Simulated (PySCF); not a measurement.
# CH9BSi2: core binding energies at several levels of theory, part 3 of 3

PySCF 2.14.0. Atoms count from 0. The steps go on from the part before.

### 9 Core holes by ΔSCF: SCAN, X2C

What the job is given:

```
{"job": {"kind": "xps", "basis": "def2-TZVP"}, "charge": 0, "multiplicity": 1}
B      2.048016     0.637716    -0.847278
Si     0.912044    -0.907287    -0.232647
C     -0.927397    -0.722106    -0.620888
Si    -1.754564     0.694646     0.298020
H      1.651022     1.448009    -1.653139
H      3.185456     0.756123    -0.454802
H      1.470269    -2.115794    -0.936709
H      1.088966    -1.153452     1.236988
H     -1.039004    -0.552834    -1.705706
H     -1.456056    -1.659786    -0.380436
H     -1.801322     0.404057     1.764251
H     -3.150984     0.926837    -0.185474
H     -0.974840     1.958774     0.102039
```

With the program's defaults for keys left out, this is: delta-SCF UKS SCAN, def2-TZVP on the ionised atom, pcseg-1 elsewhere, spin-free X2C.

Log:

```text
ground state, core basis on atom 0 (B), 126 functions
  cycle   1  E = -648.31206195  |g| = 4.07e-01
  cycle   2  E = -648.26716317  |g| = 5.51e-01
  cycle   3  E = -648.35717614  |g| = 5.91e-02
  cycle   4  E = -648.35845141  |g| = 1.53e-02
  cycle   5  E = -648.35853459  |g| = 3.99e-03
  cycle   6  E = -648.35854139  |g| = 1.03e-03
  cycle   7  E = -648.35853902  |g| = 2.79e-04
  E(ground) = -648.42440052 Eh
hole in B 1s of atom 0
  cycle   1  E = -640.72864811  |g| = 1.12e+00
  cycle   2  E = -638.67373321  |g| = 1.70e+00
  cycle   3  E = -640.90478921  |g| = 4.98e-01
  cycle   4  E = -641.12269690  |g| = 1.11e-01
  cycle   5  E = -640.94911534  |g| = 3.54e-01
  cycle   6  E = -641.12392110  |g| = 9.14e-02
  cycle   7  E = -641.05444626  |g| = 2.59e-01
  cycle   8  E = -641.08777581  |g| = 2.04e-01
  cycle   9  E = -641.10567371  |g| = 1.70e-01
  cycle  10  E = -641.12039530  |g| = 1.20e-01
  cycle  11  E = -641.12550141  |g| = 9.96e-02
  cycle  12  E = -641.13308504  |g| = 4.64e-02
  cycle  13  E = -641.13536941  |g| = 7.85e-03
  cycle  14  E = -641.13525439  |g| = 1.56e-02
  cycle  15  E = -641.13532963  |g| = 1.21e-02
  cycle  16  E = -641.13544847  |g| = 4.66e-03
  cycle  17  E = -641.13545733  |g| = 3.90e-03
  cycle  18  E = -641.13547069  |g| = 1.27e-03
  cycle  19  E = -641.13547172  |g| = 4.57e-04
  E(ion) = -641.20232554 Eh   <S^2> = 1.0827   hole on atom = 1.000   binding energy = 196.523 eV
ground state, core basis on atom 1 (Si), 128 functions
  cycle   1  E = -648.39254600  |g| = 3.91e-02
  cycle   2  E = -648.39256772  |g| = 2.71e-02
  cycle   3  E = -648.39267139  |g| = 5.67e-03
  cycle   4  E = -648.39268350  |g| = 1.43e-03
  cycle   5  E = -648.39268531  |g| = 4.78e-04
  E(ground) = -648.41573820 Eh
hole in Si 1s of atom 1
  cycle   1  E = -579.45950251  |g| = 2.95e+00
  cycle   2  E = -579.60183942  |g| = 1.65e+00
  cycle   3  E = -580.19939969  |g| = 5.26e-01
  cycle   4  E = -580.39345988  |g| = 1.22e-01
  cycle   5  E = -580.40280193  |g| = 3.79e-02
  cycle   6  E = -580.40360268  |g| = 1.40e-02
  cycle   7  E = -580.40371111  |g| = 3.26e-03
  cycle   8  E = -580.40371959  |g| = 5.34e-04
  cycle   9  E = -580.40371872  |g| = 2.41e-04
  E(ion) = -580.43457263 Eh   <S^2> = 0.7521   hole on atom = 1.000   binding energy = 1849.862 eV
hole in Si 2p of atom 1
  cycle   1  E = -644.13423342  |g| = 1.18e+00
  cycle   2  E = -644.02163982  |g| = 9.85e-01
  cycle   3  E = -644.42224494  |g| = 2.20e-01
  cycle   4  E = -644.45654740  |g| = 5.10e-02
  cycle   5  E = -644.45768991  |g| = 2.94e-02
  cycle   6  E = -644.45822078  |g| = 4.79e-03
  cycle   7  E = -644.45823385  |g| = 1.00e-03
  cycle   8  E = -644.45823591  |g| = 2.26e-04
  E(ion) = -644.49369379 Eh   <S^2> = 0.7520   hole on atom = 1.003   binding energy = 106.724 eV
  2p3/2 = 106.539 eV   2p1/2 = 107.151 eV
ground state, core basis on atom 2 (C), 126 functions
  cycle   1  E = -648.36756128  |g| = 2.08e-02
  cycle   2  E = -648.36755793  |g| = 1.98e-02
  cycle   3  E = -648.36766802  |g| = 4.79e-03
  cycle   4  E = -648.36767293  |g| = 1.62e-03
  cycle   5  E = -648.36767467  |g| = 2.41e-04
  E(ground) = -648.43270019 Eh
hole in C 1s of atom 2
  cycle   1  E = -637.13042054  |g| = 1.47e+00
  cycle   2  E = -636.41615233  |g| = 1.68e+00
  cycle   3  E = -637.62321455  |g| = 3.93e-01
  cycle   4  E = -637.69672172  |g| = 7.07e-02
  cycle   5  E = -637.69962554  |g| = 2.11e-02
  cycle   6  E = -637.69992592  |g| = 3.28e-03
  cycle   7  E = -637.69993718  |g| = 1.53e-03
  cycle   8  E = -637.69994080  |g| = 5.91e-04
  cycle   9  E = -637.69994007  |g| = 2.51e-04
  E(ion) = -637.76264608 Eh   <S^2> = 0.7666   hole on atom = 1.000   binding energy = 290.347 eV
ground state, core basis on atom 3 (Si), 128 functions
  cycle   1  E = -648.39287900  |g| = 3.93e-02
  cycle   2  E = -648.39288143  |g| = 2.68e-02
  cycle   3  E = -648.39297576  |g| = 9.32e-03
  cycle   4  E = -648.39300009  |g| = 1.18e-03
  cycle   5  E = -648.39299967  |g| = 4.36e-04
  E(ground) = -648.41611941 Eh
hole in Si 1s of atom 3
  cycle   1  E = -579.44999778  |g| = 2.95e+00
  cycle   2  E = -579.61041903  |g| = 1.63e+00
  cycle   3  E = -580.20087489  |g| = 5.05e-01
  cycle   4  E = -580.37607280  |g| = 1.32e-01
  cycle   5  E = -580.38589203  |g| = 5.53e-02
  cycle   6  E = -580.38778378  |g| = 1.27e-02
  cycle   7  E = -580.38787102  |g| = 3.87e-03
  cycle   8  E = -580.38788196  |g| = 7.69e-04
  cycle   9  E = -580.38788179  |g| = 3.80e-04
  E(ion) = -580.41915372 Eh   <S^2> = 0.7522   hole on atom = 1.000   binding energy = 1850.292 eV
hole in Si 2p of atom 3
  cycle   1  E = -644.12489762  |g| = 1.18e+00
  cycle   2  E = -644.05851824  |g| = 9.39e-01
  cycle   3  E = -644.41190728  |g| = 2.08e-01
  cycle   4  E = -644.44117690  |g| = 6.13e-02
  cycle   5  E = -644.44293930  |g| = 3.35e-02
  cycle   6  E = -644.44362368  |g| = 5.30e-03
  cycle   7  E = -644.44364118  |g| = 1.08e-03
  cycle   8  E = -644.44364278  |g| = 3.31e-04
  E(ion) = -644.47922121 Eh   <S^2> = 0.7519   hole on atom = 1.003   binding energy = 107.128 eV
  2p3/2 = 106.931 eV   2p1/2 = 107.541 eV
```

It took 30 s on 1 thread of Arm Neoverse V1, shared host; peak memory 0.55 GiB.

The holes in one table. −ε is the ground-state orbital energy:

| hole | stands for | environment | ΔSCF (eV; 2p as the shell's mean) | −ε (eV) | ⟨S²⟩ |
| --- | --- | --- | --- | --- | --- |
| B1s on B0 | B0 | boron bonded to Si, 2 H | 196.52 (doubtful) | 180.7 | 1.083 |
| Si1s on Si1 | Si1 | silicon bonded to C, B, 2 H | 1849.86 | 1794.0 | 0.752 |
| Si2p on Si1 | Si1 | silicon bonded to C, B, 2 H | 106.74 | 96.0 | 0.752 |
| C1s on C2 | C2 | sp3 CH2 bonded to 2 Si | 290.35 | 273.4 | 0.767 |
| Si1s on Si3 | Si3 | silicon bonded to C, 3 H | 1850.29 | 1794.2 | 0.752 |
| Si2p on Si3 | Si3 | silicon bonded to C, 3 H | 107.13 | 96.2 | 0.752 |

Doubtful: the ion did not converge, its hole moved, or its ⟨S²⟩ is well above 0.75.

With the spin-orbit splitting: Si1 2p3/2 106.54, 2p1/2 107.15 eV; Si3 2p3/2 106.93, 2p1/2 107.54 eV. The table gives each 2p level as the mean over the whole 2p shell (two parts 2p3/2, one part 2p1/2), which differs a little from the single hole in the log.

### 10 Core holes by ΔSCF: SCAN, non-relativistic

Settings changed since step 9:

```diff
@@ -1,2 +1,2 @@
-{"job": {"kind": "xps", "basis": "def2-TZVP"}, "charge": 0, "multiplicity": 1}
+{"job": {"kind": "xps", "x2c": false}, "charge": 0, "multiplicity": 1}
 B      2.048016     0.637716    -0.847278
```

With the program's defaults for keys left out, this is: delta-SCF UKS SCAN, pcX-2 on the ionised atom, pcseg-1 elsewhere, non-relativistic.

Log:

```text
ground state, core basis on atom 0 (B), 140 functions
  cycle   1  E = -647.18975001  |g| = 4.09e-01
  cycle   2  E = -647.14576462  |g| = 5.49e-01
  cycle   3  E = -647.23484283  |g| = 6.03e-02
  cycle   4  E = -647.23615985  |g| = 1.55e-02
  cycle   5  E = -647.23624237  |g| = 3.86e-03
  cycle   6  E = -647.23624874  |g| = 1.02e-03
  cycle   7  E = -647.23625135  |g| = 2.77e-04
  E(ground) = -647.30266654 Eh
hole in B 1s of atom 0
  cycle   1  E = -639.60777042  |g| = 1.14e+00
  cycle   2  E = -637.44716259  |g| = 1.91e+00
  cycle   3  E = -639.85681046  |g| = 4.32e-01
  cycle   4  E = -639.84395250  |g| = 4.51e-01
  cycle   5  E = -639.99431376  |g| = 1.99e-01
  cycle   6  E = -640.02570495  |g| = 5.40e-02
  cycle   7  E = -639.90438173  |g| = 3.06e-01
  cycle   8  E = -640.01346003  |g| = 1.31e-01
  cycle   9  E = -640.01059970  |g| = 1.39e-01
  cycle  10  E = -640.01583004  |g| = 1.20e-01
  cycle  11  E = -640.02933957  |g| = 1.91e-02
  cycle  12  E = -640.02963387  |g| = 1.09e-02
  cycle  13  E = -640.02971104  |g| = 7.04e-03
  cycle  14  E = -640.02974313  |g| = 2.72e-03
  cycle  15  E = -640.02974969  |g| = 2.13e-03
  cycle  16  E = -640.02975212  |g| = 7.89e-04
  cycle  17  E = -640.02975306  |g| = 5.47e-04
  cycle  18  E = -640.02975316  |g| = 1.47e-04
  E(ion) = -640.09621227 Eh   <S^2> = 1.1138   hole on atom = 1.000   binding energy = 196.098 eV
ground state, core basis on atom 1 (Si), 151 functions
  cycle   1  E = -647.28199650  |g| = 2.47e-02
  cycle   2  E = -647.28199221  |g| = 1.53e-02
  cycle   3  E = -647.28204679  |g| = 7.73e-03
  cycle   4  E = -647.28206334  |g| = 2.23e-03
  cycle   5  E = -647.28206551  |g| = 2.08e-04
  E(ground) = -647.30587972 Eh
hole in Si 1s of atom 1
  cycle   1  E = -578.53632656  |g| = 4.32e+00
  cycle   2  E = -578.70883041  |g| = 2.08e+00
  cycle   3  E = -579.31880763  |g| = 6.60e-01
  cycle   4  E = -579.56656698  |g| = 2.13e-01
  cycle   5  E = -579.59415082  |g| = 4.58e-02
  cycle   6  E = -579.59449523  |g| = 3.61e-02
  cycle   7  E = -579.59525600  |g| = 6.61e-03
  cycle   8  E = -579.59528047  |g| = 1.64e-03
  cycle   9  E = -579.59528192  |g| = 2.70e-04
  E(ion) = -579.62577798 Eh   <S^2> = 0.7524   hole on atom = 1.000   binding energy = 1841.669 eV
hole in Si 2p of atom 1
  cycle   1  E = -643.02737237  |g| = 1.23e+00
  cycle   2  E = -642.91840516  |g| = 1.07e+00
  cycle   3  E = -643.32779047  |g| = 2.04e-01
  cycle   4  E = -643.35413608  |g| = 6.20e-02
  cycle   5  E = -643.35596467  |g| = 3.02e-02
  cycle   6  E = -643.35649224  |g| = 7.58e-03
  cycle   7  E = -643.35652212  |g| = 1.71e-03
  cycle   8  E = -643.35652540  |g| = 2.66e-04
  E(ion) = -643.39166561 Eh   <S^2> = 0.7522   hole on atom = 1.002   binding energy = 106.511 eV
  2p3/2 = 106.325 eV   2p1/2 = 106.942 eV
ground state, core basis on atom 2 (C), 140 functions
  cycle   1  E = -647.24617148  |g| = 4.24e-02
  cycle   2  E = -647.24616218  |g| = 2.09e-02
  cycle   3  E = -647.24623215  |g| = 1.41e-02
  cycle   4  E = -647.24628429  |g| = 3.61e-03
  cycle   5  E = -647.24628782  |g| = 2.80e-04
  E(ground) = -647.31121123 Eh
hole in C 1s of atom 2
  cycle   1  E = -636.01214926  |g| = 1.51e+00
  cycle   2  E = -635.25022825  |g| = 1.85e+00
  cycle   3  E = -636.54828121  |g| = 3.33e-01
  cycle   4  E = -636.59488378  |g| = 8.24e-02
  cycle   5  E = -636.59813218  |g| = 2.01e-02
  cycle   6  E = -636.59837156  |g| = 5.98e-03
  cycle   7  E = -636.59840128  |g| = 1.50e-03
  cycle   8  E = -636.59840218  |g| = 7.31e-04
  cycle   9  E = -636.59840285  |g| = 2.73e-04
  E(ion) = -636.66121105 Eh   <S^2> = 0.7681   hole on atom = 1.000   binding energy = 289.801 eV
ground state, core basis on atom 3 (Si), 151 functions
  cycle   1  E = -647.28244098  |g| = 2.31e-02
  cycle   2  E = -647.28244065  |g| = 1.17e-02
  cycle   3  E = -647.28245181  |g| = 9.50e-03
  cycle   4  E = -647.28247675  |g| = 1.52e-03
  cycle   5  E = -647.28247877  |g| = 1.47e-04
  E(ground) = -647.30632136 Eh
hole in Si 1s of atom 3
  cycle   1  E = -578.52739280  |g| = 4.32e+00
  cycle   2  E = -578.73329664  |g| = 2.06e+00
  cycle   3  E = -579.33598775  |g| = 6.28e-01
  cycle   4  E = -579.55109930  |g| = 2.14e-01
  cycle   5  E = -579.57776090  |g| = 6.36e-02
  cycle   6  E = -579.57950771  |g| = 3.35e-02
  cycle   7  E = -579.58013201  |g| = 7.22e-03
  cycle   8  E = -579.58016644  |g| = 2.04e-03
  cycle   9  E = -579.58016908  |g| = 3.90e-04
  E(ion) = -579.61098933 Eh   <S^2> = 0.7524   hole on atom = 1.000   binding energy = 1842.084 eV
hole in Si 2p of atom 3
  cycle   1  E = -643.01773956  |g| = 1.23e+00
  cycle   2  E = -642.95489374  |g| = 1.02e+00
  cycle   3  E = -643.31706102  |g| = 1.93e-01
  cycle   4  E = -643.33905134  |g| = 7.09e-02
  cycle   5  E = -643.34148922  |g| = 3.51e-02
  cycle   6  E = -643.34221275  |g| = 7.31e-03
  cycle   7  E = -643.34224329  |g| = 2.03e-03
  cycle   8  E = -643.34224556  |g| = 3.02e-04
  E(ion) = -643.37750187 Eh   <S^2> = 0.7519   hole on atom = 1.002   binding energy = 106.909 eV
  2p3/2 = 106.708 eV   2p1/2 = 107.325 eV
```

It took 30 s on 1 thread of Arm Neoverse V1, shared host; peak memory 0.55 GiB.

Binding energies by hole, beside the orbital energy of the ground state; the difference holds orbital relaxation and, for a density functional, its self-interaction error:

| hole | stands for | environment | ΔSCF (eV; 2p as the shell's mean) | −ε (eV) | ⟨S²⟩ |
| --- | --- | --- | --- | --- | --- |
| B1s on B0 | B0 | boron bonded to Si, 2 H | 196.10 (doubtful) | 180.7 | 1.114 |
| Si1s on Si1 | Si1 | silicon bonded to C, B, 2 H | 1841.67 | 1788.9 | 0.752 |
| Si2p on Si1 | Si1 | silicon bonded to C, B, 2 H | 106.53 | 95.9 | 0.752 |
| C1s on C2 | C2 | sp3 CH2 bonded to 2 Si | 289.80 | 273.4 | 0.768 |
| Si1s on Si3 | Si3 | silicon bonded to C, 3 H | 1842.08 | 1789.1 | 0.752 |
| Si2p on Si3 | Si3 | silicon bonded to C, 3 H | 106.91 | 96.2 | 0.752 |

Doubtful: the ion did not converge, its hole moved, or its ⟨S²⟩ is well above 0.75.

With the spin-orbit splitting: Si1 2p3/2 106.33, 2p1/2 106.94 eV; Si3 2p3/2 106.71, 2p1/2 107.32 eV. The table gives each 2p level as the mean over the whole 2p shell (two parts 2p3/2, one part 2p1/2), which differs a little from the single hole in the log.

### 11 Summary of results

What follows sums up all 3 parts.

```
                                           quantity                        value
                                        point group                           C1
               rotational constants (main isotopes)         7.31, 2.17, 1.87 GHz
                  Si1s binding energies, SCAN/pcX-2  Si3 1846.43, Si1 1846.02 eV
                  Si2p binding energies, SCAN/pcX-2    Si3 106.87, Si1 106.48 eV
                   C1s binding energies, SCAN/pcX-2                 C2 289.91 eV
                 Si1s binding energies, B3LYP/pcX-2  Si3 1845.10, Si1 1844.65 eV
                 Si2p binding energies, B3LYP/pcX-2    Si3 106.86, Si1 106.46 eV
                  C1s binding energies, B3LYP/pcX-2                 C2 289.90 eV
                  Si1s binding energies, PBE0/pcX-2  Si3 1844.24, Si1 1843.83 eV
                  Si2p binding energies, PBE0/pcX-2    Si3 106.51, Si1 106.14 eV
                   C1s binding energies, PBE0/pcX-2                 C2 289.44 eV
                   Si1s binding energies, PBE/pcX-2  Si3 1843.11, Si1 1842.72 eV
                   Si2p binding energies, PBE/pcX-2    Si3 106.20, Si1 105.84 eV
                    C1s binding energies, PBE/pcX-2                 C2 289.11 eV
                    Si1s binding energies, HF/pcX-2  Si3 1847.32, Si1 1846.79 eV
                    Si2p binding energies, HF/pcX-2    Si3 106.32, Si1 105.85 eV
                     B1s binding energies, HF/pcX-2                 B0 196.31 eV
                     C1s binding energies, HF/pcX-2                 C2 289.55 eV
                  Si1s binding energies, SCAN/pcX-1  Si3 1846.50, Si1 1846.08 eV
                  Si2p binding energies, SCAN/pcX-1    Si3 107.03, Si1 106.64 eV
                   C1s binding energies, SCAN/pcX-1                 C2 289.90 eV
              Si1s binding energies, SCAN/def2-TZVP  Si3 1850.29, Si1 1849.86 eV
              Si2p binding energies, SCAN/def2-TZVP    Si3 107.13, Si1 106.74 eV
               C1s binding energies, SCAN/def2-TZVP                 C2 290.35 eV
Si1s binding energies, SCAN/pcX-2, non-relativistic  Si3 1842.08, Si1 1841.67 eV
Si2p binding energies, SCAN/pcX-2, non-relativistic    Si3 106.91, Si1 106.53 eV
 C1s binding energies, SCAN/pcX-2, non-relativistic                 C2 289.80 eV
```

Single values in the summary come from the first sound run of each kind (SCAN/pcX-2), which need not be the best level. The start of the PBE0/def2-SVP relaxation was shaken at random by about 0.01 Å, so part of the energy gained, and of the first lengths quoted, undoes that. Over 14 steps the energy fell by 0.220 eV; of the close pairs, B0–H5 changed most, 1.144 to 1.209 Å. No frequency check was run at this level, so the end point may be a saddle. At SCAN/pcX-2: The Si1s levels kept as sound span 0.41 eV, from Si1 (silicon bonded to C, B, 2 H) up to Si3 (silicon bonded to C, 3 H). At B3LYP/pcX-2: Si3 (silicon bonded to C, 3 H) binds its Si2p electron 0.40 eV more tightly than Si1 (silicon bonded to C, B, 2 H). At PBE0/pcX-2: Si3 (silicon bonded to C, 3 H) binds its Si2p electron 0.37 eV more tightly than Si1 (silicon bonded to C, B, 2 H). At HF/pcX-2: Si3 (silicon bonded to C, 3 H) binds its Si1s electron 0.53 eV more tightly than Si1 (silicon bonded to C, B, 2 H). At HF/pcX-2: The Si2p levels kept as sound span 0.46 eV, from Si1 (silicon bonded to C, B, 2 H) up to Si3 (silicon bonded to C, 3 H). At SCAN/pcX-2, non-relativistic: Si3 (silicon bonded to C, 3 H) binds its Si1s electron 0.41 eV more tightly than Si1 (silicon bonded to C, B, 2 H). Si3 (silicon bonded to C, 3 H) binds its Si2p electron 0.38 eV more tightly than Si1 (silicon bonded to C, B, 2 H).
